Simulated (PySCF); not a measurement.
# C₄H₉BO₂: runs on many settings, part 2 of 2

PySCF 2.14.0. Atoms count from 0. The steps go on from the part before.

## Step 5: Spin-spin couplings: LDA/6-31G*

Job settings and geometry (Å):

```
{"job": {"kind": "j", "xc": "LDA", "basis": "6-31G*", "scf": {"aux": "def2-universal-jkfit"}}, "charge": 0, "multiplicity": 1}
O      2.598093     1.145022     0.066762
B      1.606969     0.216761     0.199696
O      1.959065    -1.012824     0.624689
C      0.070714     0.513174    -0.122503
C     -0.980111     0.113105     0.942747
C     -1.848363    -0.509235    -0.156565
C     -0.652889    -0.433694    -1.112818
H      2.334531     2.012130    -0.234666
H      2.896421    -1.112985     0.795025
H     -0.087160     1.552921    -0.425127
H     -0.588472    -0.629680     1.633346
H     -1.422067     0.931879     1.507657
H     -2.668217     0.139462    -0.460309
H     -2.241295    -1.503616     0.044111
H     -0.136704    -1.385775    -1.209810
H     -0.848112    -0.027701    -2.103645
```

Level: LDA/6-31G* indirect spin-spin coupling, non-relativistic, gas phase.

What it wrote:

```text
final grid: 126808 points
cycle   1  E = -330.1194561522  dE =  8.426e-01  |g| = 1.086e+00  |ddm| = 3.663e+00
cycle   2  E = -329.6208527460  dE =  4.986e-01  |g| = 1.905e+00  |ddm| = 2.646e+00
cycle   3  E = -330.3637521562  dE = -7.429e-01  |g| = 1.511e-01  |ddm| = 1.751e+00
cycle   4  E = -330.3680454517  dE = -4.293e-03  |g| = 7.358e-02  |ddm| = 2.012e-01
cycle   5  E = -330.3691346909  dE = -1.089e-03  |g| = 2.301e-02  |ddm| = 7.992e-02
cycle   6  E = -330.3692326435  dE = -9.795e-05  |g| = 8.718e-03  |ddm| = 2.386e-02
cycle   7  E = -330.3692476910  dE = -1.505e-05  |g| = 2.152e-03  |ddm| = 8.627e-03
cycle   8  E = -330.3692486490  dE = -9.580e-07  |g| = 4.506e-04  |ddm| = 2.153e-03
cycle   9  E = -330.3692486957  dE = -4.670e-08  |g| = 1.114e-04  |ddm| = 5.244e-04
cycle  10  E = -330.3692486982  dE = -2.516e-09  |g| = 4.224e-05  |ddm| = 1.504e-04
cycle  11  E = -330.3692486985  dE = -2.756e-10  |g| = 2.552e-05  |ddm| = 6.111e-05
converged SCF energy = -330.3692486985

Indirect spin-spin couplings (Hz)
  i      j    bonds     total        FC       PSO       DSO        SD
  0 O    1 B    1    -14.355   -18.411     4.314    -0.153    -0.105
  0 O    3 C    2      0.717     0.171     0.550    -0.004         -
  0 O    4 C    3     -0.119    -0.223     0.081     0.023         -
  0 O    5 C    4     -0.225    -0.157    -0.103     0.035         -
  0 O    6 C    3     -0.133    -0.233     0.079     0.022         -
  0 O    7 H    1    -76.812   -65.744   -10.604    -0.464         -
  0 O    8 H    3     -0.781    -1.356     0.626    -0.052         -
  0 O    9 H    3     -0.170    -0.271     0.126    -0.025         -
  0 O   13 H    5     -0.155    -0.179    -0.118     0.143         -
  1 B    2 O    1    -16.218   -20.017     4.125    -0.156    -0.170
  1 B    3 C    1     83.841    84.119    -1.002     0.394     0.331
  1 B    4 C    2     -1.648    -1.526    -0.147     0.070    -0.045
  1 B    5 C    3      5.151     5.097     0.091    -0.041     0.004
  1 B    6 C    2     -1.631    -1.504    -0.151     0.071    -0.047
  1 B    7 H    2      2.596     4.075    -0.568    -0.879    -0.031
  1 B    8 H    2     -2.707    -1.274    -0.504    -0.867    -0.062
  1 B    9 H    2     -2.090    -1.999    -0.302     0.169     0.043
  1 B   10 H    3      4.686     4.602    -0.288     0.366     0.006
  1 B   11 H    3      1.227     1.285     0.078    -0.115    -0.021
  1 B   12 H    4     -0.747    -0.690     0.249    -0.329     0.022
  1 B   13 H    4      1.488     1.566     0.154    -0.230    -0.002
  1 B   14 H    3      4.630     4.530    -0.282     0.375     0.007
  1 B   15 H    3      1.216     1.274     0.077    -0.114    -0.021
  2 O    3 C    2    -13.290   -13.470     0.196    -0.016         -
  2 O    4 C    3     -0.379    -0.400     0.032    -0.012         -
  2 O    6 C    3     -0.235    -0.248     0.023    -0.010         -
  2 O    7 H    3     -0.978    -1.522     0.099     0.445         -
  2 O    8 H    1    -72.047   -60.995   -10.560    -0.492         -
  2 O    9 H    3     -2.851    -3.010    -0.058     0.217         -
  2 O   10 H    4      0.156     0.192     0.150    -0.186         -
  2 O   12 H    5     -0.185    -0.261    -0.074     0.150         -
  2 O   13 H    5     -0.241    -0.281     0.011     0.028         -
  3 C    4 C    1     32.390    31.103     1.044     0.243         -
  3 C    5 C    2     -3.993    -3.931    -0.111     0.049         -
  3 C    6 C    1     32.112    30.808     1.061     0.243         -
  3 C    7 H    3      0.505     0.537    -0.201     0.169         -
  3 C    8 H    3      5.112     5.381     0.304    -0.572         -
  3 C    9 H    1    122.194   120.090     0.930     1.174         -
  3 C   10 H    2     -0.167    -0.448     0.309    -0.028         -
  3 C   11 H    2     -1.328    -1.502     0.297    -0.123         -
  3 C   12 H    3      0.102     0.204     0.085    -0.187         -
  3 C   13 H    3      6.165     6.388     0.204    -0.427         -
  3 C   14 H    2     -0.089    -0.369     0.309    -0.029         -
  3 C   15 H    2     -1.338    -1.514     0.299    -0.123         -
  4 C    5 C    1     35.063    33.860     0.992     0.210         -
  4 C    6 C    2     -6.768    -6.763    -0.050     0.045         -
  4 C    8 H    4     -0.391    -0.246     0.262    -0.407         -
  4 C    9 H    2     -1.455    -1.731     0.322    -0.046         -
  4 C   10 H    1    131.425   129.901     0.539     0.986         -
  4 C   11 H    1    127.035   125.511     0.596     0.928         -
  4 C   12 H    2     -1.382    -1.563     0.344    -0.164         -
  4 C   13 H    2     -1.596    -1.735     0.352    -0.212         -
  4 C   14 H    3      0.314     0.386     0.122    -0.195         -
  4 C   15 H    3      6.528     6.742     0.249    -0.463         -
  5 C    6 C    1     35.016    33.818     0.988     0.210         -
  5 C    9 H    3      0.257     0.309     0.108    -0.161         -
  5 C   10 H    2     -0.981    -1.165     0.324    -0.140         -
  5 C   11 H    2     -1.712    -1.853     0.363    -0.222         -
  5 C   12 H    1    127.618   125.988     0.718     0.911         -
  5 C   13 H    1    126.001   124.463     0.645     0.894         -
  5 C   14 H    2     -0.981    -1.165     0.325    -0.141         -
  5 C   15 H    2     -1.711    -1.851     0.362    -0.222         -
  6 C    8 H    4     -0.442    -0.300     0.259    -0.401         -
  6 C    9 H    2     -1.508    -1.786     0.324    -0.045         -
  6 C   10 H    3      0.314     0.387     0.121    -0.193         -
  6 C   11 H    3      6.544     6.758     0.250    -0.464         -
  6 C   12 H    2     -1.362    -1.541     0.342    -0.163         -
  6 C   13 H    2     -1.622    -1.760     0.350    -0.211         -
  6 C   14 H    1    131.287   129.760     0.544     0.983         -
  6 C   15 H    1    127.065   125.544     0.593     0.928         -
  7 H    8 H    4     -1.523    -0.187     1.773    -3.108         -
  7 H    9 H    4      0.413    -0.208    -1.512     2.134         -
  7 H   10 H    5     -0.306     0.108     0.597    -1.011         -
  7 H   12 H    6     -0.188     0.002     0.373    -0.563         -
  7 H   13 H    6     -0.375    -0.008     0.694    -1.062         -
  7 H   14 H    5     -0.290     0.108     0.560    -0.957         -
  8 H    9 H    4      0.781     1.631     1.298    -2.148         -
  8 H   10 H    5     -0.515    -0.059     0.845    -1.301         -
  8 H   11 H    5     -0.651    -0.064     0.982    -1.569         -
  8 H   12 H    6     -0.524     0.032     1.005    -1.561         -
  8 H   13 H    6     -0.341     0.099     0.780    -1.220         -
  8 H   14 H    5     -0.485    -0.044     0.804    -1.245         -
  8 H   15 H    5     -0.652    -0.068     0.975    -1.559         -
  9 H   10 H    3      6.360     7.284     1.432    -2.356         -
  9 H   11 H    3      6.962     6.944    -0.331     0.349         -
  9 H   12 H    4     -0.460    -0.361    -0.140     0.041         -
  9 H   13 H    4     -1.709    -0.879     1.325    -2.155         -
  9 H   14 H    3      6.372     7.296     1.431    -2.355         -
  9 H   15 H    3      7.032     7.010    -0.334     0.356         -
 10 H   11 H    2     -8.667    -7.781     1.255    -2.141         -
 10 H   12 H    3      6.345     7.367     1.465    -2.486         -
 10 H   13 H    3      6.963     7.037    -0.217     0.143         -
 10 H   14 H    4     -0.527    -0.400    -0.094    -0.034         -
 10 H   15 H    4     -1.686    -0.829     1.360    -2.217         -
 11 H   12 H    3      7.262     7.371    -0.138     0.030         -
 11 H   13 H    3      0.709     1.528     1.074    -1.892         -
 11 H   14 H    4     -1.680    -0.823     1.361    -2.218         -
 11 H   15 H    4      1.363     2.028     1.014    -1.679         -
 12 H   13 H    2     -8.758    -7.823     1.379    -2.315         -
 12 H   14 H    3      6.306     7.328     1.464    -2.487         -
 12 H   15 H    3      7.260     7.367    -0.143     0.037         -
 13 H   14 H    3      6.950     7.025    -0.218     0.143         -
 13 H   15 H    3      0.707     1.526     1.072    -1.891         -
 14 H   15 H    2     -8.637    -7.749     1.258    -2.146         -
```

Run time: 15 s. Hardware: 1 thread of Intel Xeon Platinum 8259CL at 2.50GHz, shared host.

This basis has no tight s functions, so the Fermi-contact terms are rough.

Couplings of 1 Hz or more over one to four bonds, nine at most for each number, with means over like pairs (isotopes 11B, 13C, 1H, 17O):

```csv
pair,bonds,J (Hz),Fermi contact (Hz),dihedral (°)
C4–H10,1,131.4,129.8,–
C5–H12,1,127.6,126.0,–
C4–H11,1,127.0,125.5,–
C5–H13,1,126.0,124.5,–
C3–H9,1,122.2,120.1,–
B1–C3,1,83.8,84.1,–
O0–H7,1,-74.4,-63.4,–
C4–C5,1,35.0,33.8,–
C3–C4,1,32.3,31.0,–
H12–H13,2,-8.8,-7.8,–
H10–H11,2,-8.7,-7.8,–
C4–C6,2,-6.8,-6.8,–
O0–C3,2,-6.3,-6.6,–
C3–C5,2,-4.0,-3.9,–
B1–H9,2,-2.1,-2.0,–
C5–H11,2,-1.7,-1.9,–
B1–C4,2,-1.6,-1.5,–
C4–H13,2,-1.6,-1.7,–
H11–H12,3,7.3,7.4,19
H9–H11,3,7.0,7.0,-23
H10–H13,3,7.0,7.0,19
C4–H15,3,6.5,6.8,–
H9–H10,3,6.4,7.3,-149
H10–H12,3,6.3,7.3,146
C3–H13,3,6.2,6.4,–
B1–C5,3,5.2,5.1,–
B1–H10,3,4.7,4.6,-20
H9–H13,4,-1.7,-0.9,–
H10–H15,4,-1.7,-0.8,–
H7–H8,4,-1.5,-0.2,–
B1–H13,4,1.5,1.6,–
H11–H15,4,1.4,2.0,–
```

Means hide unlike values in this fixed geometry: O0–C3 from -13.3 to 0.7 Hz. They hold only if the pairs exchange fast.

The spin-dipole term was solved for some atoms only; pairs without it lack that part.

The response was solved for the nuclei of B, C, H alone, so couplings that need other nuclei can be missing.

Quadrupole couplings from the field gradients of the same density:

```csv
atom,isotope,eQq/h (MHz),η
O0,17O,-7.498,0.12
O2,17O,-7.355,0.13
B1,11B,2.748,0.48
```

Joined with the shifts from before (PBE0/pcSseg-1, unscaled), the couplings predict the line list below for 300 MHz. Couplings to quadrupolar nuclei are left out.

1H NMR δ 3.94 (br s, 2H), 2.36 (dqd, J = 8.7, 6.5, 1.7 Hz, 2H), 2.24 (dtt, J = 8.8, 7.3, 6.3 Hz, 1H), 1.97 (dtd, J = 8.8, 7.0, 1.7 Hz, 1H), 1.92 (dtd, J = 8.7, 7.1, 1.7 Hz, 2H), 1.59 (quint of d, J = 6.7, 1.7 Hz, 1H). The letters are first-order; like nuclei with unlike couplings give more lines.

## Step 6: J couplings: PBE/aug-cc-pVDZ

The job, as its differences from that of step 5:

```diff
@@ -1,2 +1,2 @@
-{"job": {"kind": "j", "xc": "LDA", "basis": "6-31G*", "scf": {"aux": "def2-universal-jkfit"}}, "charge": 0, "multiplicity": 1}
+{"job": {"kind": "j", "xc": "PBE", "basis": "aug-cc-pVDZ"}, "charge": 0, "multiplicity": 1}
 O      2.598093     1.145022     0.066762
```

Level: PBE/aug-cc-pVDZ indirect spin-spin coupling, non-relativistic, gas phase.

What it wrote:

```text
coarse grid: 13184 points
cycle   1  E = -332.6017064349  dE =  8.460e-01  |g| = 1.054e+00  |ddm| = 1.670e+01
cycle   2  E = -331.9332805558  dE =  6.684e-01  |g| = 2.068e+00  |ddm| = 7.208e+00
cycle   3  E = -332.8324933454  dE = -8.992e-01  |g| = 1.370e-01  |ddm| = 4.442e+00
cycle   4  E = -332.8345639041  dE = -2.071e-03  |g| = 1.016e-01  |ddm| = 8.255e-01
cycle   5  E = -332.8369663003  dE = -2.402e-03  |g| = 1.986e-02  |ddm| = 4.899e-01
cycle   6  E = -332.8370470377  dE = -8.074e-05  |g| = 7.159e-03  |ddm| = 4.859e-02
cycle   7  E = -332.8370563843  dE = -9.347e-06  |g| = 2.170e-03  |ddm| = 1.503e-02
final grid: 126808 points
cycle   8  E = -332.8513747378  dE = -4.453e-05  |g| = 1.782e-02  |ddm| = 7.352e-01
cycle   9  E = -332.8511748211  dE =  1.999e-04  |g| = 3.402e-02  |ddm| = 2.641e-01
cycle  10  E = -332.8514515536  dE = -2.767e-04  |g| = 2.757e-03  |ddm| = 1.427e-01
cycle  11  E = -332.8514529863  dE = -1.433e-06  |g| = 8.144e-04  |ddm| = 9.269e-03
cycle  12  E = -332.8514531166  dE = -1.303e-07  |g| = 1.911e-04  |ddm| = 1.580e-03
cycle  13  E = -332.8514531233  dE = -6.769e-09  |g| = 6.884e-05  |ddm| = 4.551e-04
cycle  14  E = -332.8514531242  dE = -9.011e-10  |g| = 1.459e-05  |ddm| = 1.492e-04
converged SCF energy = -332.8514531242

Indirect spin-spin couplings (Hz)
  i      j    bonds     total        FC       PSO       DSO        SD
  0 O    1 B    1    -12.367   -16.393     4.250    -0.152    -0.072
  0 O    3 C    2      0.170    -0.361     0.535    -0.004         -
  0 O    4 C    3     -0.202    -0.296     0.070     0.023         -
  0 O    5 C    4     -0.273    -0.200    -0.109     0.035         -
  0 O    6 C    3     -0.202    -0.293     0.069     0.022         -
  0 O    7 H    1    -99.401   -88.616   -10.403    -0.382         -
  0 O    8 H    3     -1.314    -1.765     0.502    -0.051         -
  0 O    9 H    3     -0.126    -0.252     0.147    -0.021         -
  0 O   13 H    5     -0.183    -0.190    -0.136     0.143         -
  1 B    2 O    1    -15.373   -19.166     4.084    -0.155    -0.136
  1 B    3 C    1    116.505   116.795    -1.023     0.392     0.341
  1 B    4 C    2      3.162     3.311    -0.165     0.069    -0.053
  1 B    5 C    3      8.353     8.304     0.083    -0.041     0.007
  1 B    6 C    2      3.187     3.343    -0.169     0.070    -0.057
  1 B    7 H    2      9.610    11.099    -0.549    -0.899    -0.042
  1 B    8 H    2      3.165     4.625    -0.506    -0.885    -0.069
  1 B    9 H    2     -2.008    -1.917    -0.306     0.157     0.058
  1 B   10 H    3      4.633     4.557    -0.295     0.363     0.008
  1 B   11 H    3      1.073     1.123     0.091    -0.119    -0.022
  1 B   12 H    4     -0.705    -0.678     0.277    -0.331     0.027
  1 B   13 H    4      2.014     2.068     0.177    -0.232     0.000
  1 B   14 H    3      4.592     4.499    -0.289     0.372     0.010
  1 B   15 H    3      1.064     1.116     0.090    -0.118    -0.023
  2 O    3 C    2    -10.934   -11.107     0.189    -0.016         -
  2 O    4 C    3     -0.466    -0.471     0.017    -0.012         -
  2 O    6 C    3     -0.357    -0.355     0.008    -0.010         -
  2 O    7 H    3     -1.639    -2.091     0.003     0.449         -
  2 O    8 H    1    -93.719   -82.850   -10.454    -0.415         -
  2 O    9 H    3     -3.212    -3.323    -0.107     0.218         -
  2 O   12 H    5     -0.199    -0.245    -0.104     0.150         -
  2 O   13 H    5     -0.291    -0.293    -0.025     0.028         -
  3 C    4 C    1     70.889    69.790     0.856     0.243         -
  3 C    5 C    2     -2.621    -2.480    -0.190     0.049         -
  3 C    6 C    1     70.617    69.502     0.871     0.243         -
  3 C    7 H    3      0.876     0.878    -0.168     0.166         -
  3 C    8 H    3      5.925     6.159     0.343    -0.577         -
  3 C    9 H    1    123.053   121.063     0.852     1.138         -
  3 C   10 H    2     -4.122    -4.383     0.294    -0.032         -
  3 C   11 H    2     -3.925    -4.105     0.309    -0.129         -
  3 C   12 H    3      0.409     0.533     0.067    -0.191         -
  3 C   13 H    3      5.126     5.371     0.184    -0.429         -
  3 C   14 H    2     -4.057    -4.317     0.294    -0.034         -
  3 C   15 H    2     -3.933    -4.115     0.311    -0.128         -
  4 C    5 C    1     78.323    77.279     0.832     0.211         -
  4 C    6 C    2     -6.278    -6.198    -0.125     0.046         -
  4 C    7 H    4     -0.163    -0.101     0.077    -0.140         -
  4 C    8 H    4     -0.260    -0.146     0.296    -0.410         -
  4 C    9 H    2     -4.567    -4.802     0.285    -0.050         -
  4 C   10 H    1    130.241   128.789     0.496     0.956         -
  4 C   11 H    1    126.630   125.180     0.553     0.897         -
  4 C   12 H    2     -4.490    -4.657     0.335    -0.168         -
  4 C   13 H    2     -4.592    -4.733     0.358    -0.216         -
  4 C   14 H    3      0.538     0.648     0.087    -0.197         -
  4 C   15 H    3      5.512     5.758     0.220    -0.465         -
  5 C    6 C    1     78.166    77.127     0.828     0.211         -
  5 C    9 H    3      0.459     0.573     0.049    -0.162         -
  5 C   10 H    2     -4.163    -4.327     0.309    -0.144         -
  5 C   11 H    2     -4.638    -4.782     0.370    -0.226         -
  5 C   12 H    1    125.008   123.444     0.682     0.883         -
  5 C   13 H    1    124.747   123.285     0.600     0.863         -
  5 C   14 H    2     -4.147    -4.311     0.310    -0.146         -
  5 C   15 H    2     -4.644    -4.787     0.368    -0.225         -
  6 C    7 H    4     -0.172    -0.115     0.067    -0.124         -
  6 C    8 H    4     -0.320    -0.207     0.292    -0.405         -
  6 C    9 H    2     -4.609    -4.847     0.287    -0.049         -
  6 C   10 H    3      0.537     0.647     0.086    -0.196         -
  6 C   11 H    3      5.563     5.808     0.220    -0.466         -
  6 C   12 H    2     -4.487    -4.653     0.333    -0.168         -
  6 C   13 H    2     -4.604    -4.745     0.356    -0.215         -
  6 C   14 H    1    129.859   128.404     0.502     0.954         -
  6 C   15 H    1    126.819   125.374     0.549     0.896         -
  7 H    8 H    4     -1.177    -0.159     2.121    -3.139         -
  7 H    9 H    4      0.366    -0.181    -1.580     2.128         -
  7 H   10 H    5     -0.197     0.098     0.726    -1.020         -
  7 H   13 H    6     -0.280    -0.005     0.792    -1.067         -
  7 H   14 H    5     -0.183     0.096     0.688    -0.967         -
  8 H    9 H    4      1.012     1.675     1.502    -2.165         -
  8 H   10 H    5     -0.350     0.007     0.960    -1.316         -
  8 H   11 H    5     -0.484    -0.048     1.147    -1.582         -
  8 H   12 H    6     -0.407     0.021     1.144    -1.571         -
  8 H   13 H    6     -0.230     0.095     0.906    -1.231         -
  8 H   14 H    5     -0.324     0.019     0.917    -1.260         -
  8 H   15 H    5     -0.487    -0.053     1.139    -1.572         -
  9 H   10 H    3      6.500     7.221     1.658    -2.379         -
  9 H   11 H    3      6.370     6.154    -0.111     0.328         -
  9 H   12 H    4     -0.354    -0.339    -0.045     0.029         -
  9 H   13 H    4     -1.490    -0.803     1.482    -2.169         -
  9 H   14 H    3      6.506     7.227     1.658    -2.379         -
  9 H   15 H    3      6.438     6.218    -0.115     0.334         -
 10 H   11 H    2     -9.665    -9.268     1.812    -2.209         -
 10 H   12 H    3      6.492     7.254     1.746    -2.508         -
 10 H   13 H    3      6.373     6.224     0.028     0.120         -
 10 H   14 H    4     -0.359    -0.332     0.021    -0.047         -
 10 H   15 H    4     -1.374    -0.679     1.536    -2.232         -
 11 H   12 H    3      6.685     6.564     0.114     0.007         -
 11 H   13 H    3      0.967     1.524     1.356    -1.912         -
 11 H   14 H    4     -1.368    -0.673     1.538    -2.233         -
 11 H   15 H    4      1.314     1.816     1.190    -1.692         -
 12 H   13 H    2     -9.669    -9.246     1.958    -2.381         -
 12 H   14 H    3      6.457     7.220     1.746    -2.508         -
 12 H   15 H    3      6.687     6.564     0.109     0.014         -
 13 H   14 H    3      6.355     6.206     0.028     0.120         -
 13 H   15 H    3      0.969     1.525     1.354    -1.910         -
 14 H   15 H    2     -9.629    -9.231     1.816    -2.214         -
```

Run time: 69 s. Hardware: 1 thread of Intel Xeon Platinum 8259CL at 2.50GHz, shared host; peak memory 0.71 GiB.

The basis is not made for couplings: without tight functions at the nuclei these values are rough.

This run: J(C4,H10) 130.1 Hz, J(C4,H11) 126.7 Hz, J(C5,H12) 125.0 Hz (means over like pairs).

## Step 7: Comparing the runs: NMR shifts

Shifts (ppm) of some atoms, chosen among heavy atoms and hydrogens apart, means over like atoms, with basis size and wall time:

```csv
run,C4,C3,C5,H7,H13,H11,O0,functions,time
PBE0/pcSseg-1,24.5,24.0,22.7,3.94,1.97,1.92,120.9,164,35 s
BLYP/6-311G**,27.8,28.7,25.3,3.56,2.14,2.12,130.5,180,54 s
```

## Step 8: Comparing the runs: spin-spin couplings

Couplings (Hz), each a mean over the pairs like the one named, with basis size and wall time:

```csv
run,C4–H10,C4–H11,C5–H12,C5–H13,C3–H9,B1–C3,O0–H7,functions,time
LDA/6-31G*,131.4,127.0,127.6,126.0,122.2,83.8,-74.4,116,15 s
PBE/aug-cc-pVDZ,130.1,126.7,125.0,124.7,123.1,116.5,-96.6,242,69 s
```

## Step 9: Summary of results

The summary covers parts 1 to 2.

| quantity | value |
| --- | --- |
| 13C shifts against TMS (PBE0/pcSseg-1, means over atoms taken as alike) | 24.5, 24.0, 22.7 ppm |
| 1H shifts against TMS (PBE0/pcSseg-1, means over atoms taken as alike) | 3.94, 2.36, 2.24, 1.97, 1.92, 1.59 ppm |
| 17O shifts against H2O (PBE0/pcSseg-1, means over atoms taken as alike) | 120.9 ppm |
| 11B shifts against BF3·OEt2 (PBE0/pcSseg-1) | 29.2 ppm |
| potential on the surface of density 0.002 e/bohr³, 1st and 99th percentile | -1.32 V and 2.21 V |
| lowest singlet (PBE0/def2-SVPD) | 6.93 eV (179 nm), f = 0.024 |
| lowest triplet | 6.81 eV |
| largest coupling of the table (LDA/6-31G*) | 1J(C,H) C4–H10, 131.4 Hz (mean over like pairs) |
| range of the shift of O0 (with its like atoms) | 120.9 to 130.5 ppm |
| range of J(C4,H10), mean over like pairs | 130.1 to 131.4 Hz |

Single values in the summary come from the first sound run of each kind (PBE0/pcSseg-1; PBE0/def2-SVPD; LDA/6-31G*), which need not be the best level. At PBE0/pcSseg-1: The largest span, 165 ppm, is at O0, O2, where the paramagnetic term is -171 ppm. The first singlet state (HOMO→LUMO 0.98) lies at 6.93 eV and is weak. The lowest triplet lies 0.12 eV below the lowest singlet (triplets in Tamm-Dancoff, singlets in full TDDFT). Of the pairs tabulated at LDA/6-31G*, C4–H10 (mean over like pairs) couples most strongly (131.4 Hz; Fermi contact 129.8 Hz). Couplings across rotatable bonds belong to this one conformer; where others are populated, the observed values are averages. Among the atoms with a shift in every run: In ppm, O0 (with its like atoms) moves most: its shift spreads over 9.6 ppm, from 120.9 (PBE0/pcSseg-1) to 130.5 (BLYP/6-311G**). Most of that comes from the computed reference, not from the atom's own shielding. The coupling C4–H10, as a mean over pairs of its kind, runs from 130.1 Hz (PBE/aug-cc-pVDZ) to 131.4 Hz (LDA/6-31G*). Couplings from bases without tight functions are rough.
